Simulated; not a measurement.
# Cd3Ru: from a guess to a relaxed structure, part 3 of 3

The task: take a trial cell of Cd3Ru to zero force and stress.

DFT PBE, scalar-relativistic, plane waves, PAW. The steps go on from the part before.

**5. Variant: mp_grid.grid [15, 15, 15]**

File input.yaml:

```yaml
crystal:
  lattice:
    - [4.2956431, 0.0, 0.0]
    - [0.0, 4.2956431, 0.0]
    - [0.0, 0.0, 3.92623877]
  atoms:
    - { symbol: Cd, position: [0.0, 0.5, 0.5] }
    - { symbol: Cd, position: [0.5, 0.0, 0.5] }
    - { symbol: Cd, position: [0.5, 0.5, 0.0] }
    - { symbol: Ru, position: [0.0, 0.0, 0.0] }
basis:
  ecutwfc: 420
kpoints:
  mp_grid: { grid: [15, 15, 15] }
hamiltonian:
  xc: pbe
scf:
  occupations: { method: gaussian, width: 0.1 }
output:
  forces: true
  eigenvalues: true
  stress: true
relax:
  adjacent_minimum: "off"
  f_tol: 0.01
  max_steps: 80
  cell: { stress_tol: 0.05 }
```

On the command line:

```sh
$ dft run input.yaml --threads 1 --pin off --max-ram 2560MiB --backend cpu --events-out ev --progress --plain --runs-dir out
```

The log of the run, shortened:

```text
Warning: RAYON_NUM_THREADS=1 ignored (pool sized by the plan → 1); use --threads N
[...]
Pseudopotentials: kind: paw
Pseudopotential: Cd, paw, valence charge 20, recommended cutoff 420 eV (normal), Cd.paw
Pseudopotential: Ru, paw, valence charge 16, recommended cutoff 420 eV (normal), Ru.paw
Functional definition: PBE
[...]
Crystal: 4 atoms, lattice volume = 72.449 Å³
[...]
  cell:  # Å, volume = 73.6576 Å³
    - [4.191993434480098, 1.1659113171864131e-33, 0.0]
    - [1.1659113171864131e-33, 4.191993434480098, 0.0]
    - [0.0, 0.0, 4.1915640400863685]
  atoms:
    - { symbol: Cd, position: [-5.603436356925886e-34, 0.5000000000000001, 0.49999999999999994] }
    - { symbol: Cd, position: [0.5000000000000001, -2.2253059293698847e-35, 0.49999999999999994] }
    - { symbol: Cd, position: [0.5000000000000001, 0.5000000000000001, 0.0] }
    - { symbol: Ru, position: [6.05178131938034e-34, -1.1187826809685005e-34, 0.0] }
```

Wall time 3 min (1 thread of AMD EPYC 7B13 (Zen 3), shared host); peak memory 0.93 GiB.

| run | ending | energy change | pressure (GPa) | gap (eV) | force (eV/Å) | cycles | time |
| --- | --- | --- | --- | --- | --- | --- | --- |
| step 4 | converged | 0 | 0.0 | 0.00 | 0.00 | - | 2.3 min |
| variant | converged | +0.2 meV/atom | 0.0 | 0.00 | 0.00 | - | 3 min |

Changing the k-point mesh hardly moves the energy: +0.2 meV/atom.

**6. What came out**

What follows sums up all 3 parts. Changes of volume or cell count from the first structure of part 1.

```
                              quantity                                                                      value
symmetry at the end (tolerance 0.05 Å)                                                space group Pm-3m (No. 221)
                     conventional cell  a = 4.192 Å, b = 4.192 Å, c = 4.192 Å, α = 90.00°, β = 90.00°, γ = 90.00°
                                volume                                                              18.41 Å³/atom
              energy over the elements                                                              +0.17 eV/atom
                       gap on the mesh                                                               none (metal)
```

What this shows: The symmetry goes from space group P4/mmm (No. 123) to space group Pm-3m (No. 221) (read at 0.05 Å; 0.001 Å gives P4/mmm (No. 123)), and the volume per atom grows by 1.7 % from the first guess. The formation energy is positive, so the separate elements lie lower. No finished test with a distortion of lower symmetry is shown, so the end may be a saddle point. Other magnetic orders were not searched.
